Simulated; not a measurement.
# PdSO: the cost of one run

Program: an electronic-structure code. Level of theory: DFT PBE+D3(BJ), scalar-relativistic, plane waves, PAW. These are calculated values, not measurements.

## (1) Starting point

Symmetry: P3m1, No. 156, trigonal system. The conventional cell has a = 2.899 Å, b = 2.899 Å, c = 32.000 Å, α = 90.00°, β = 90.00°, γ = 120.00°. Around Pd (site symmetry 3m) lie 3 S at 2.16 Å and 3 O at 2.16 Å. O (site symmetry 3m) has 3 Pd at 2.16 Å as nearest neighbours. Around S (site symmetry 3m) lie 3 Pd at 2.16 Å.

Coordinates:

```
CELL_PARAMETERS angstrom
2.89921 0.00000 0.00000
-1.44960 2.51079 0.00000
0.00000 0.00000 32.00000
ATOMIC_POSITIONS crystal
Pd 0.00000 0.00000 0.50000
O 0.33333 0.66667 0.54253
S 0.33333 0.66667 0.45747
```

## (8) Plan of the scan

Atoms count from 1 in the order of the input.

The upper layer of a bilayer is slid over the lower one; relaxed at each slide: nothing; the origin of the map has O5 above O2; the distance between the facing planes is held at 2.95 Å.

First coordinate, slide of the upper layer along the first cell vector, from O5 above O2: 6 values from 0.000 to 0.833, periodic. Second coordinate, slide of the upper layer along the second cell vector, from O5 above O2: 6 values from 0.000 to 0.833, periodic.

Nothing else is relaxed. Points are written as (first, second).

The two vectors of the plane (Å): (3.896, 0.000, 0.000); (-1.948, 3.374, 0.000).

(The set-up runs are not shown.)

## (9) Grid point (0/6, 0/6) of the map's two axes

input.yaml reads:

```yaml
crystal:
  lattice:
    - [3.8963888133, 0.0, 0.0]
    - [-1.9481944066, 3.3743716953, 0.0]
    - [0.0, 0.0, 20.7454361979]
  atoms:
    - { symbol: Pd, position: [0.0, 0.0, 0.2487209951] }
    - { symbol: O, position: [0.3333333333, 0.6666666667, 0.2951356646] }
    - { symbol: S, position: [0.3333333333, 0.6666666667, 0.2169151787] }
    - { symbol: Pd, position: [0.0, 0.0, 0.4837502845] }
    - { symbol: O, position: [0.3333333333, 0.6666666667, 0.437335615] }
    - { symbol: S, position: [0.3333333333, 0.6666666667, 0.5155561009] }
basis:
  ecutwfc: 420
kpoints:
  mp_grid: { grid: [9, 9, 1] }
hamiltonian:
  xc: pbe
  dispersion: d3bj
scf:
  occupations: { method: gaussian, width: 0.1 }
output:
  forces: true
  eigenvalues: true
efield:
  axis: 3
  dipole_correction: true
  ramp_width: 0.04
```

On the command line:

```
$ dft run input.yaml --threads 1 --pin off --max-ram 3072MiB --backend cpu --events-out ev --progress --plain --runs-dir out
```

What time and memory should one allow on 1 thread of Arm Neoverse V2, shared host?

About 7.9 s, with a peak of 0.43 GiB.
